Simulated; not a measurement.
# W3F: which structure is lowest, part 2 of 3

2 trial structures of W3F are relaxed, then compared.

DFT PBE, scalar-relativistic, plane waves, PAW. The steps go on from the part before.

## 3. Full relaxation (candidate A)

input.yaml, as its differences from that of step 2:

```diff
@@ -17,3 +17,3 @@
 kpoints:
-  mp_grid: { grid: [4, 4, 4] }
+  mp_grid: { grid: [8, 8, 8] }
 hamiltonian:
@@ -22,3 +22,2 @@
   occupations: { method: gaussian, width: 0.1 }
-  lower_state_search: "off"
 output:
@@ -27 +26,6 @@
   eigenvalues: true
+relax:
+  adjacent_minimum: "off"
+  f_tol: 0.01
+  max_steps: 80
+  cell: { stress_tol: 0.05 }
```

The run is started by

```
dft run input.yaml --threads 1 --pin off --max-ram 2560MiB --backend cpu --events-out ev --progress --plain --runs-dir out
```

What it wrote:

```text
Warning: RAYON_NUM_THREADS=1 ignored (pool sized by the plan → 1); use --threads N
Engine: dft, x86_64-unknown-linux-gnu
Pseudopotentials: kind: paw
Pseudopotential: W, paw, valence charge 14, recommended cutoff 420 eV (normal), W.paw
Pseudopotential: F, paw, valence charge 7, recommended cutoff 420 eV (normal), F.paw
Functional definition: PBE
  parameter kappa = 0.804
  parameter beta = 0.06672455060314922
  exchange = pbe_x(kappa = kappa, mu = beta*pi^2/3)
  correlation = pbe_c(beta = beta)
Crystal: 8 atoms, lattice volume = 121.573 Å³
Basis set: ecut = 420 eV, 2373 PW (Γ), exchange–correlation on 72×72×72 points (8 copies of the dense FFT grid, shifted against one another)
Bands: 59, of which v1, the nominal top of the filled ones, is band 49 counted from 1 (48 counted from 0)
Symmetry: 48 space group operations
Space group: Pm-3n (ITA 223), of the structure as read, at distance tolerance 5.0e-5 Å
k-points: 35 of 512
Non-local potential: W, projectors of the file, l = 0: 3, l = 1: 2, l = 2: 2, l = 3: 1
Non-local potential: F, projectors of the file, l = 0: 2, l = 1: 2, l = 2: 1
PAW form: soft (Blöchl's): semilocal exchange-correlation on the pseudo side does not see the compensation charge
PAW one-centre angular grid: W, 590 points (default); XC on 64 Gauss nodes
PAW one-centre angular grid: F, 110 points (default); XC on 64 Gauss nodes
Initial density: superposition of atomic densities (neutral atoms: chi_scale 0, normalization atom), corrected by the library's trained network
Initial wavefunctions: pseudopotential atomic-orbital guess
Functional: x = pbe(κ = 0.804, μ = 0.2195149727645171), c = pbe(β = 0.06672455060314922)
SCF iter   1: F=—  HF=-63913.946560 eV  |F-HF|=—  |Δ(HF+E_count)|=         —  Δρ=1.28e-2  dr2=1.14e-1  ethr=1.77e-3  ⟨swp⟩=4.5  Hψ=7665  notcnv=0
preconditioner: auto → Kerker (q_TF=auto, 2.632 Å⁻¹)  [metal: Δε(μ)=0.025 eV  Ē_g=5.086 eV  σ=0.100 eV  W_gap=0.14  n_scr=32 (ndim 8)  ℏωp=22.8 eV  f_vac=0.000  D(μ)=7.21/eV (n_scr^D=80)]
SCF iter   2: F=—  HF=-63913.933670 eV  |F-HF|=—  |Δ(HF+E_count)|=   1.29e-2  Δρ=6.16e-3  dr2=2.67e-2  ethr=1.16e-4  ⟨swp⟩=2.0  Hψ=2642  notcnv=0
SCF iter   3: F=—  HF=-63913.933072 eV  |F-HF|=—  |Δ(HF+E_count)|=   5.98e-4  Δρ=1.44e-3  dr2=1.75e-3  ethr=2.72e-5  ⟨swp⟩=2.5  Hψ=2562  notcnv=0
SCF iter   4: F=—  HF=-63913.933227 eV  |F-HF|=—  |Δ(HF+E_count)|=   1.55e-4  Δρ=2.18e-4  dr2=6.49e-5  ethr=1.79e-6  ⟨swp⟩=2.5  Hψ=2815  notcnv=0
SCF iter   5: F=—  HF=-63913.933070 eV  |F-HF|=—  |Δ(HF+E_count)|=   1.57e-4  Δρ=4.64e-5  dr2=4.57e-6  ethr=6.62e-8  ⟨swp⟩=2.4  Hψ=2743  notcnv=0
SCF iter   6: F=—  HF=-63913.933069 eV  |F-HF|=—  |Δ(HF+E_count)|=   9.93e-7  Δρ=1.20e-5  dr2=2.50e-7  ethr=4.67e-9  ⟨swp⟩=2.1  Hψ=2711  notcnv=0
SCF iter   7: F=-63913.933069 eV  HF=-63913.933069 eV  |F-HF|=2.91e-10  |Δ(HF+E_count)|=   1.39e-8  Δρ=1.80e-6  dr2=2.90e-9  ethr=1.02e-10  ⟨swp⟩=8.7  Hψ=7391  notcnv=0
SCF 1 converged in 7 iterations: F = -63913.933069 eV  dr2 = 2.90e-9
relax step   1: F+E_penalty+E_count = -63913.93306853 eV  Δ(F+E_penalty+E_count) = +0.000e0 eV  max|allowed force component| = 2.038e-17 eV/Å  Δτ_max = 0.0000 Å  P = -1.659 GPa  Ω = 121.573 Å³  (7 SCF iters, dr2 threshold 1.00e-7 eV, accepted)
Crystal: 8 atoms, lattice volume = 118.708 Å³
Basis set: ecut = 420 eV, 2325 PW (Γ), exchange–correlation on 72×72×72 points (8 copies of the dense FFT grid, shifted against one another)
Initial density: handed on by an earlier stage of this run
Initial wavefunctions: those handed on with the density
iter 1 solved again at ethr=8.30e-5 eV; its pass at ethr=3.10e-3 eV (dr2=8.13e-2 eV) is discarded
SCF iter   1: F=—  HF=-63913.937748 eV  |F-HF|=—  |Δ(HF+E_count)|=         —  Δρ=6.71e-3  dr2=7.81e-2  ethr=8.30e-5  ⟨swp⟩=1.0  Hψ=8958  notcnv=0
preconditioner: auto → Kerker (q_TF=auto, 2.643 Å⁻¹)  [metal: Δε(μ)=0.019 eV  Ē_g=5.184 eV  σ=0.100 eV  W_gap=0.11  n_scr=32 (ndim 8)  ℏωp=23.1 eV  f_vac=0.000  D(μ)=6.69/eV (n_scr^D=80)]
SCF iter   2: F=—  HF=-63913.927011 eV  |F-HF|=—  |Δ(HF+E_count)|=   1.07e-2  Δρ=2.85e-3  dr2=2.22e-2  ethr=7.97e-5  ⟨swp⟩=1.2  Hψ=2073  notcnv=0
SCF iter   3: F=—  HF=-63913.921409 eV  |F-HF|=—  |Δ(HF+E_count)|=   5.60e-3  Δρ=9.38e-4  dr2=2.72e-3  ethr=2.27e-5  ⟨swp⟩=1.8  Hψ=2230  notcnv=0
SCF iter   4: F=—  HF=-63913.920573 eV  |F-HF|=—  |Δ(HF+E_count)|=   8.35e-4  Δρ=2.27e-4  dr2=3.89e-5  ethr=2.77e-6  ⟨swp⟩=2.0  Hψ=2707  notcnv=0
SCF iter   5: F=—  HF=-63913.920451 eV  |F-HF|=—  |Δ(HF+E_count)|=   1.22e-4  Δρ=2.52e-5  dr2=3.31e-7  ethr=8.16e-10  ⟨swp⟩=6.6  Hψ=10387  notcnv=0
SCF iter   6: F=-63913.920451 eV  HF=-63913.920451 eV  |F-HF|=2.47e-9  |Δ(HF+E_count)|=   2.63e-7  Δρ=4.34e-6  dr2=1.41e-8  ethr=3.38e-10  ⟨swp⟩=2.3  Hψ=6614  notcnv=0
SCF 2 converged in 6 iterations: F = -63913.920451 eV  dr2 = 1.41e-8
relax step   2: F+E_penalty+E_count = -63913.92045111 eV  Δ(F+E_penalty+E_count) = +1.262e-2 eV  max|allowed force component| = 4.152e-17 eV/Å  Δτ_max = 0.0000 Å  P = +3.700 GPa  Ω = 118.708 Å³  energy of the carried Pulay correction = +4.641e-3 eV  (6 SCF iters, dr2 threshold 8.00e-7 eV, rejected (line search))
Crystal: 8 atoms, lattice volume = 120.671 Å³
iter 1 solved again at ethr=3.76e-5 eV; its pass at ethr=3.10e-3 eV (dr2=3.68e-2 eV) is discarded
SCF iter   1: F=—  HF=-63913.947779 eV  |F-HF|=—  |Δ(HF+E_count)|=         —  Δρ=4.53e-3  dr2=3.67e-2  ethr=3.76e-5  ⟨swp⟩=1.2  Hψ=9435  notcnv=0
preconditioner: auto → Kerker (q_TF=auto, 2.635 Å⁻¹)  [metal: Δε(μ)=0.009 eV  Ē_g=5.162 eV  σ=0.100 eV  W_gap=0.05  n_scr=32 (ndim 8)  ℏωp=22.9 eV  f_vac=0.000  D(μ)=7.18/eV (n_scr^D=80)]
SCF iter   2: F=—  HF=-63913.942565 eV  |F-HF|=—  |Δ(HF+E_count)|=   5.21e-3  Δρ=1.88e-3  dr2=1.02e-2  ethr=3.74e-5  ⟨swp⟩=1.5  Hψ=2093  notcnv=0
SCF iter   3: F=—  HF=-63913.939903 eV  |F-HF|=—  |Δ(HF+E_count)|=   2.66e-3  Δρ=6.57e-4  dr2=1.37e-3  ethr=1.04e-5  ⟨swp⟩=1.8  Hψ=2220  notcnv=0
SCF iter   4: F=—  HF=-63913.939477 eV  |F-HF|=—  |Δ(HF+E_count)|=   4.26e-4  Δρ=1.83e-4  dr2=2.59e-5  ethr=1.40e-6  ⟨swp⟩=2.0  Hψ=2727  notcnv=0
SCF iter   5: F=—  HF=-63913.939340 eV  |F-HF|=—  |Δ(HF+E_count)|=   1.37e-4  Δρ=2.22e-5  dr2=2.63e-7  ethr=2.64e-8  ⟨swp⟩=2.0  Hψ=2866  notcnv=0
SCF iter   6: F=—  HF=-63913.939336 eV  |F-HF|=—  |Δ(HF+E_count)|=   3.39e-6  Δρ=3.28e-6  dr2=8.23e-9  ethr=2.68e-10  ⟨swp⟩=2.0  Hψ=2880  notcnv=0
SCF iter   7: F=—  HF=-63913.939336 eV  |F-HF|=—  |Δ(HF+E_count)|=   3.94e-9  Δρ=4.00e-7  dr2=1.10e-10  ethr=8.40e-12  ⟨swp⟩=2.0  Hψ=2971  notcnv=0
SCF iter   8: F=-63913.939336 eV  HF=-63913.939336 eV  |F-HF|=2.18e-11  |Δ(HF+E_count)|=  7.28e-12  Δρ=7.55e-8  dr2=3.78e-12  ethr=1.00e-12  ⟨swp⟩=4.6  Hψ=6827  notcnv=0
SCF 3 converged in 8 iterations: F = -63913.939336 eV  dr2 = 3.78e-12
relax step   3: F+E_penalty+E_count = -63913.93933638 eV  Δ(F+E_penalty+E_count) = -6.268e-3 eV  max|allowed force component| = 5.956e-17 eV/Å  Δτ_max = 0.0000 Å  P = -0.044 GPa  Ω = 120.671 Å³  energy of the carried Pulay correction = +1.449e-3 eV  (8 SCF iters, accepted)
Initial wavefunctions: pseudopotential atomic-orbital guess (no wavefunctions were taken with the density)
iter 1 solved again at ethr=8.33e-9 eV; its pass at ethr=3.10e-3 eV (dr2=8.17e-6 eV) is discarded
SCF iter   1: F=—  HF=-63913.937994 eV  |F-HF|=—  |Δ(HF+E_count)|=         —  Δρ=5.25e-5  dr2=5.03e-7  ethr=8.33e-9  ⟨swp⟩=4.0  Hψ=14293  notcnv=0
preconditioner: auto → Kerker (q_TF=auto, 2.635 Å⁻¹)  [metal: Δε(μ)=0.016 eV  Ē_g=5.131 eV  σ=0.100 eV  W_gap=0.09  n_scr=32 (ndim 8)  ℏωp=22.9 eV  f_vac=0.000  D(μ)=7.13/eV (n_scr^D=80)]
SCF iter   2: F=—  HF=-63913.937848 eV  |F-HF|=—  |Δ(HF+E_count)|=   1.46e-4  Δρ=2.38e-5  dr2=8.69e-8  ethr=5.13e-10  ⟨swp⟩=2.0  Hψ=2859  notcnv=0
SCF iter   3: F=—  HF=-63913.937848 eV  |F-HF|=—  |Δ(HF+E_count)|=   7.68e-8  Δρ=4.63e-6  dr2=7.35e-9  ethr=8.86e-11  ⟨swp⟩=2.0  Hψ=2721  notcnv=0
iter 4 did not close the SCF: its close was put off for the readings that it lacked (scf_convergence_deferred on its scf_iter line)
SCF iter   4: F=-63913.937848 eV  HF=-63913.937848 eV  |F-HF|=5.09e-11  |Δ(HF+E_count)|=   3.24e-9  Δρ=2.35e-7  dr2=5.37e-11  ethr=7.50e-12  ⟨swp⟩=2.0  Hψ=2461  notcnv=0
iter 5 did not close the SCF: its close was put off for the readings that it lacked (scf_convergence_deferred on its scf_iter line)
SCF iter   5: F=-63913.937848 eV  HF=-63913.937848 eV  |F-HF|=2.18e-11  |Δ(HF+E_count)|=  2.91e-11  Δρ=7.40e-8  dr2=1.41e-11  ethr=1.00e-12  ⟨swp⟩=1.0  Hψ=2065  notcnv=0
iter 6 did not close the SCF: its close was put off for the readings that it lacked (scf_convergence_deferred on its scf_iter line)
SCF iter   6: F=-63913.937848 eV  HF=-63913.937848 eV  |F-HF|=2.18e-11  |Δ(HF+E_count)|=    0.00e0  Δρ=1.77e-8  dr2=2.74e-13  ethr=1.00e-12  ⟨swp⟩=1.0  Hψ=2065  notcnv=0
iter 7 did not close the SCF: its close was put off for the readings that it lacked (scf_convergence_deferred on its scf_iter line)
SCF iter   7: F=-63913.937848 eV  HF=-63913.937848 eV  |F-HF|=7.28e-12  |Δ(HF+E_count)|=    0.00e0  Δρ=8.73e-9  dr2=7.97e-14  ethr=1.00e-12  ⟨swp⟩=1.0  Hψ=2065  notcnv=0
SCF iter   8: F=-63913.937848 eV  HF=-63913.937848 eV  |F-HF|=7.28e-12  |Δ(HF+E_count)|=  1.46e-11  Δρ=2.14e-9  dr2=3.95e-15  ethr=1.00e-12  ⟨swp⟩=1.9  Hψ=4636  notcnv=0
SCF 4 converged in 8 iterations: F = -63913.937848 eV  dr2 = 3.95e-15
relax step   4: F+E_penalty+E_count = -63913.93784825 eV  Δ(F+E_penalty+E_count) = +1.488e-3 eV  max|allowed force component| = 7.329e-17 eV/Å  Δτ_max = 0.0000 Å  P = -0.064 GPa  Ω = 120.671 Å³  stress off target by 6.38e-2 GPa  SCF on the basis re-selected at this cell (its energy is not comparable with the rows above)  (8 SCF iters)
basis re-selected at this cell: Δ(F+E_penalty+E_count) = +1.488e-3 eV, ΔP = -0.020 GPa vs the last step (what re-selecting the basis moved, of the pressure what is left beyond the Pulay correction that the steps carried, after the strain that the cell walked since its last selection, with what the two solves' SCF thresholds leave and, on support functions, any second-order correction that the steps lacked; it is no measure of the basis error at this ecutwfc). This SCF's stress stands 6.38e-2 GPa from its target on what of the cell is left free (relax.cell.stress_tol is 5.00e-2 GPa) and its largest allowed force component is 7.33e-17 eV/Å (relax.f_tol is 1.00e-2 eV/Å): not within both, so this SCF does not close the relaxation
Crystal: 8 atoms, lattice volume = 120.636 Å³
iter 1 solved again at ethr=1.22e-8 eV; its pass at ethr=3.10e-3 eV (dr2=1.20e-5 eV) is discarded
SCF iter   1: F=—  HF=-63913.938060 eV  |F-HF|=—  |Δ(HF+E_count)|=         —  Δρ=8.15e-5  dr2=1.18e-5  ethr=1.22e-8  ⟨swp⟩=3.0  Hψ=8987  notcnv=0
preconditioner: auto → Kerker (q_TF=auto, 2.635 Å⁻¹)  [metal: Δε(μ)=0.017 eV  Ē_g=5.133 eV  σ=0.100 eV  W_gap=0.09  n_scr=32 (ndim 8)  ℏωp=22.9 eV  f_vac=0.000  D(μ)=7.13/eV (n_scr^D=80)]
SCF iter   2: F=—  HF=-63913.937911 eV  |F-HF|=—  |Δ(HF+E_count)|=   1.49e-4  Δρ=3.35e-5  dr2=3.22e-6  ethr=1.20e-8  ⟨swp⟩=1.5  Hψ=2100  notcnv=0
SCF iter   3: F=—  HF=-63913.937912 eV  |F-HF|=—  |Δ(HF+E_count)|=   1.12e-6  Δρ=1.25e-5  dr2=4.80e-7  ethr=3.28e-9  ⟨swp⟩=1.5  Hψ=2153  notcnv=0
SCF iter   4: F=—  HF=-63913.937912 eV  |F-HF|=—  |Δ(HF+E_count)|=   1.46e-7  Δρ=3.79e-6  dr2=1.11e-8  ethr=4.90e-10  ⟨swp⟩=2.0  Hψ=2771  notcnv=0
iter 5 did not close the SCF: its close was put off for the readings that it lacked (scf_convergence_deferred on its scf_iter line)
SCF iter   5: F=-63913.937912 eV  HF=-63913.937912 eV  |F-HF|=8.73e-11  |Δ(HF+E_count)|=   1.19e-9  Δρ=4.16e-7  dr2=7.88e-11  ethr=1.13e-11  ⟨swp⟩=2.0  Hψ=2943  notcnv=0
SCF iter   6: F=-63913.937912 eV  HF=-63913.937912 eV  |F-HF|=2.91e-11  |Δ(HF+E_count)|=  4.37e-11  Δρ=6.45e-8  dr2=2.38e-12  ethr=1.00e-12  ⟨swp⟩=1.9  Hψ=4589  notcnv=0
SCF 5 converged in 6 iterations: F = -63913.937912 eV  dr2 = 2.38e-12
relax step   5: F+E_penalty+E_count = -63913.93791233 eV  Δ(F+E_penalty+E_count) = -6.407e-5 eV  max|allowed force component| = 2.573e-17 eV/Å  Δτ_max = 0.0000 Å  P = +0.000 GPa  Ω = 120.636 Å³  energy of the carried Pulay correction = +5.708e-5 eV  (6 SCF iters, dr2 threshold 1.02e-8 eV, accepted)
iter 1 solved again at ethr=6.67e-9 eV; its pass at ethr=3.10e-3 eV (dr2=6.53e-6 eV) is discarded
SCF iter   1: F=—  HF=-63913.938058 eV  |F-HF|=—  |Δ(HF+E_count)|=         —  Δρ=7.54e-7  dr2=2.10e-10  ethr=6.67e-9  ⟨swp⟩=4.0  Hψ=14365  notcnv=0
SCF iter   2: F=—  HF=-63913.937912 eV  |F-HF|=—  |Δ(HF+E_count)|=   1.46e-4  Δρ=3.68e-7  dr2=5.73e-11  ethr=1.00e-12  ⟨swp⟩=6.2  Hψ=11112  notcnv=0
iter 3 did not close the SCF: its close was put off for the readings that it lacked (scf_convergence_deferred on its scf_iter line)
SCF iter   3: F=-63913.937912 eV  HF=-63913.937912 eV  |F-HF|=4.37e-11  |Δ(HF+E_count)|=  3.64e-11  Δρ=2.47e-7  dr2=2.27e-11  ethr=1.00e-12  ⟨swp⟩=1.0  Hψ=2065  notcnv=0
iter 4 did not close the SCF: its close was put off for the readings that it lacked (scf_convergence_deferred on its scf_iter line)
SCF iter   4: F=-63913.937912 eV  HF=-63913.937912 eV  |F-HF|=2.18e-11  |Δ(HF+E_count)|=  4.37e-11  Δρ=9.30e-8  dr2=3.06e-12  ethr=1.00e-12  ⟨swp⟩=1.0  Hψ=2065  notcnv=0
iter 5 did not close the SCF: its close was put off for the readings that it lacked (scf_convergence_deferred on its scf_iter line)
SCF iter   5: F=-63913.937912 eV  HF=-63913.937912 eV  |F-HF|=5.09e-11  |Δ(HF+E_count)|=  4.37e-11  Δρ=1.45e-8  dr2=9.57e-14  ethr=1.00e-12  ⟨swp⟩=1.0  Hψ=2065  notcnv=0
iter 6 did not close the SCF: its close was put off for the readings that it lacked (scf_convergence_deferred on its scf_iter line)
SCF iter   6: F=-63913.937912 eV  HF=-63913.937912 eV  |F-HF|=2.18e-11  |Δ(HF+E_count)|=    0.00e0  Δρ=7.07e-9  dr2=1.08e-14  ethr=1.00e-12  ⟨swp⟩=1.0  Hψ=2065  notcnv=0
SCF iter   7: F=-63913.937912 eV  HF=-63913.937912 eV  |F-HF|=7.28e-12  |Δ(HF+E_count)|=  3.64e-11  Δρ=2.03e-9  dr2=2.61e-15  ethr=1.00e-12  ⟨swp⟩=1.0  Hψ=4270  notcnv=0
SCF 6 converged in 7 iterations: F = -63913.937912 eV  dr2 = 2.61e-15
relax step   6: F+E_penalty+E_count = -63913.93791233 eV  Δ(F+E_penalty+E_count) = -2.183e-11 eV  max|allowed force component| = 2.674e-17 eV/Å  Δτ_max = 0.0000 Å  P = +0.000 GPa  Ω = 120.636 Å³  stress off target by 7.75e-5 GPa  SCF on the basis re-selected at this cell (its energy is not comparable with the rows above)  (7 SCF iters)
basis re-selected at this cell: Δ(F+E_penalty+E_count) = -2.183e-11 eV, ΔP = -0.000 GPa vs the last step (what re-selecting the basis moved, of the pressure what is left beyond the Pulay correction that the steps carried, after the strain that the cell walked since its last selection, with what the two solves' SCF thresholds leave and, on support functions, any second-order correction that the steps lacked; it is no measure of the basis error at this ecutwfc). This SCF's stress stands 7.75e-5 GPa from its target on what of the cell is left free (relax.cell.stress_tol is 5.00e-2 GPa) and its largest allowed force component is 2.67e-17 eV/Å (relax.f_tol is 1.00e-2 eV/Å): within both
SCF converged after 7 iterations
Free energy (F): -63913.937912 eV
Harris-Foulkes:  -63913.937912 eV  (|F-HF|=7.28e-12)
Internal energy: -63913.902277 eV  (E = F + TS)
E sigma→0 (E₀):  -63913.920095 eV
Entropy (-TS):   -0.035635 eV (-4.454 meV/atom)
Fermi energy:    18.387545 eV
--- Per-component energies (eV) ---
  E_band       = -716.045155
  E_kinetic    = 3102.132583
  E_local      = -5033.964138  (includes V_loc(G=0)·N_el)
  E_nonlocal   = 161.522096
  E_hartree    = 1780.810723
  E_xc         = -1752.166873
  E_vxc        = -1625.822790  (∫ρ·V_xc dr)
  E_paw        = -51775.983600  (= ΣΔE_a)
  E_vpaw       = -881.537965  (= ΣTr[D̂ρ^β])
  E_aug_tail   = 0.003614  (compensation charges beyond the density's cutoff)
  E_ewald      = -10396.256682
  E_smearing   = -0.035635  (= −TS)
  E_closure    = -0.000000  (closes the sum)
  Σ components = -63913.937912   (vs F -63913.937912, Δ=0.00e0)
--- Forces (eV/Å), atoms counted from 1 ---
  atom   1  W     -0.00000000    -0.00000000     0.00000000
  atom   2  W      0.00000000     0.00000000    -0.00000000
  atom   3  W      0.00000000    -0.00000000     0.00000000
  atom   4  W     -0.00000000     0.00000000    -0.00000000
  atom   5  W      0.00000000    -0.00000000    -0.00000000
  atom   6  W     -0.00000000     0.00000000     0.00000000
  atom   7  F      0.00000000    -0.00000000     0.00000000
  atom   8  F     -0.00000000     0.00000000     0.00000000
  max |Σ_I F_I| component: 8.10e-18 eV/Å
--- Stress (GPa, compression-positive) ---
        0.000077      -0.000000       0.000000
       -0.000000       0.000077       0.000000
        0.000000       0.000000       0.000077
  P = ⅓ Tr σ = 0.0001 GPa (0.001 kbar)
--- Band table (eV; the first three rows and the last of 35) ---
  k-point 0: bands = ["-55.5948", "-55.5466", "-55.5466", "-55.3626", "-55.3626", "-55.3626", "-20.8979", "-20.8979", "-20.7222", "-20.0485", "-20.0485", "-20.0485", "-19.6360", "-19.6360", "-19.6360", "-19.6216", "-19.6216", "-19.6216", "-19.5122", "-19.5122", "-19.5122", "-18.7283", "-18.7283", "-18.7283", "-5.8724", "-5.8296", "11.0658", "11.5953", "11.5953", "11.5953", "11.7140", "11.7140", "11.7140", "13.3674", "13.3674", "14.3714", "14.3714", "14.3714", "14.7829", "15.8795", "16.9035", "16.9035", "16.9035", "17.1672", "17.2366", "17.2366", "17.6079", "17.6079", "17.6079", "18.8093", "18.8093", "18.8093", "20.7172", "20.7172", "20.7172", "21.7226", "21.7226", "22.2751", "22.2751"]
  k-point 1: bands = ["-55.5913", "-55.5479", "-55.5414", "-55.3702", "-55.3626", "-55.3626", "-20.8952", "-20.8599", "-20.6950", "-20.0460", "-20.0460", "-20.0298", "-19.6659", "-19.6659", "-19.6367", "-19.6313", "-19.5883", "-19.5883", "-19.5181", "-19.5181", "-19.5170", "-18.8179", "-18.7284", "-18.7284", "-5.8685", "-5.8294", "10.8991", "11.5750", "11.6102", "11.6102", "11.7341", "11.7341", "12.0146", "13.3057", "13.5988", "14.3655", "14.4241", "14.4241", "14.8723", "15.9345", "16.7046", "16.7046", "16.8930", "16.9172", "17.0084", "17.3699", "17.6801", "17.6801", "17.7930", "18.8118", "18.9858", "18.9858", "20.6424", "20.6424", "20.6427", "21.4503", "21.5357", "22.1767", "22.1767"]
  k-point 2: bands = ["-55.5830", "-55.5518", "-55.5247", "-55.3918", "-55.3626", "-55.3626", "-20.8872", "-20.8291", "-20.5351", "-20.0402", "-20.0402", "-19.9783", "-19.6915", "-19.6915", "-19.6800", "-19.6180", "-19.5562", "-19.5562", "-19.5307", "-19.5307", "-19.5305", "-19.0679", "-18.7289", "-18.7289", "-5.8584", "-5.8294", "10.7168", "11.4424", "11.6336", "11.6336", "11.7972", "11.7972", "12.6228", "13.2813", "14.0446", "14.3826", "14.5604", "14.5604", "15.2877", "16.0891", "16.3299", "16.3558", "16.3558", "16.4828", "16.8474", "17.7269", "17.7858", "17.7858", "18.0617", "18.8531", "19.2734", "19.2734", "20.4595", "20.5006", "20.5006", "21.0534", "21.1983", "21.8695", "21.8695"]
  k-point 34: bands = ["-55.4634", "-55.4634", "-55.4634", "-55.4634", "-55.4634", "-55.4634", "-19.9555", "-19.9555", "-19.9191", "-19.9191", "-19.9191", "-19.9191", "-19.9191", "-19.9191", "-19.6313", "-19.6313", "-19.6313", "-19.6313", "-19.6313", "-19.6313", "-19.5805", "-19.5805", "-19.5805", "-19.5805", "-5.8117", "-5.8117", "11.6016", "11.6016", "11.6016", "11.6016", "11.6016", "11.6016", "15.0554", "15.0554", "15.0554", "15.0554", "15.0554", "15.0554", "16.8406", "16.8406", "16.8406", "16.8406", "16.8406", "16.8406", "17.6145", "17.6145", "17.6857", "17.6857", "17.6857", "17.6857", "18.6460", "18.6460", "18.6460", "18.6460", "18.6460", "18.6460", "20.9003", "20.9003", "20.9003"]
--- Relaxed structure (4 steps of the walk, 3 accepted, 2 SCFs on fresh bases) ---
  F+E_penalty+E_count = -63913.93791233 eV   max|allowed force component| = 2.674e-17 eV/Å   (the final SCF, on the basis selected at the relaxed cell)
  cell:  # Å, volume = 120.6360 Å³
    - [4.941122654032755, -1.2839532962581572e-34, -6.419766481290786e-35]
    - [-3.851859888774472e-34, 4.941122654032755, -1.1234591342258874e-34]
    - [9.62964972193618e-35, -8.024708101613482e-35, 4.941122654032755]
  atoms:
    - { symbol: W, position: [1.9767643565506415e-35, 0.5, 0.25] }
    - { symbol: W, position: [1.3288108670794967e-35, 0.5, 0.7500000000000001] }
    - { symbol: W, position: [0.25, 2.3627522750832576e-35, 0.5] }
    - { symbol: W, position: [0.7500000000000001, 2.3830008216292303e-35, 0.5] }
    - { symbol: W, position: [0.5, 0.7500000000000001, -4.2521947746543873e-36] }
    - { symbol: W, position: [0.5, 0.25, -2.6323110509765282e-36] }
    - { symbol: F, position: [-2.396921697379587e-35, -1.2781895007145627e-36, -3.442252912815457e-36] }
    - { symbol: F, position: [0.5, 0.5, 0.5] }
```

Wall time 2 min (1 thread of Intel Xeon Platinum 8259CL at 2.50GHz (Skylake/Cascade Lake), shared host); peak memory 0.55 GiB.

Relaxation path:

```
step  energy from step 1 (eV/cell)  largest force component (eV/Å)  pressure (GPa)  volume (Å³)
   1                        0.0000                          0.0000           -1.66       121.57
   2                        0.0126                          0.0000            3.70       118.71
   3                       -0.0063                          0.0000           -0.04       120.67
   4                       -0.0048                          0.0000           -0.06       120.67
   5                       -0.0048                          0.0000            0.00       120.64
   6                       -0.0048                          0.0000            0.00       120.64
```

Step 1 is the start. Steps 4, 6 each repeat the geometry before them on a plane-wave basis chosen anew, so the energy can jump there without any move. Step 2 was tried and not accepted.

|  | before | after | change |
| --- | --- | --- | --- |
| a (Å) | 4.954 | 4.941 | -0.3 % |
| b (Å) | 4.954 | 4.941 | -0.3 % |
| c (Å) | 4.954 | 4.941 | -0.3 % |
| volume (Å³/atom) | 15.20 | 15.08 | -0.8 % |
| shortest distance (Å) | 2.477 | 2.471 | -0.3 % |
| space group (0.01 Å) | Pm-3n | Pm-3n | same |

Forces and stress were held to the start's 48 operations: a distortion of lower symmetry was not tested.

[end of part 2 of 3]
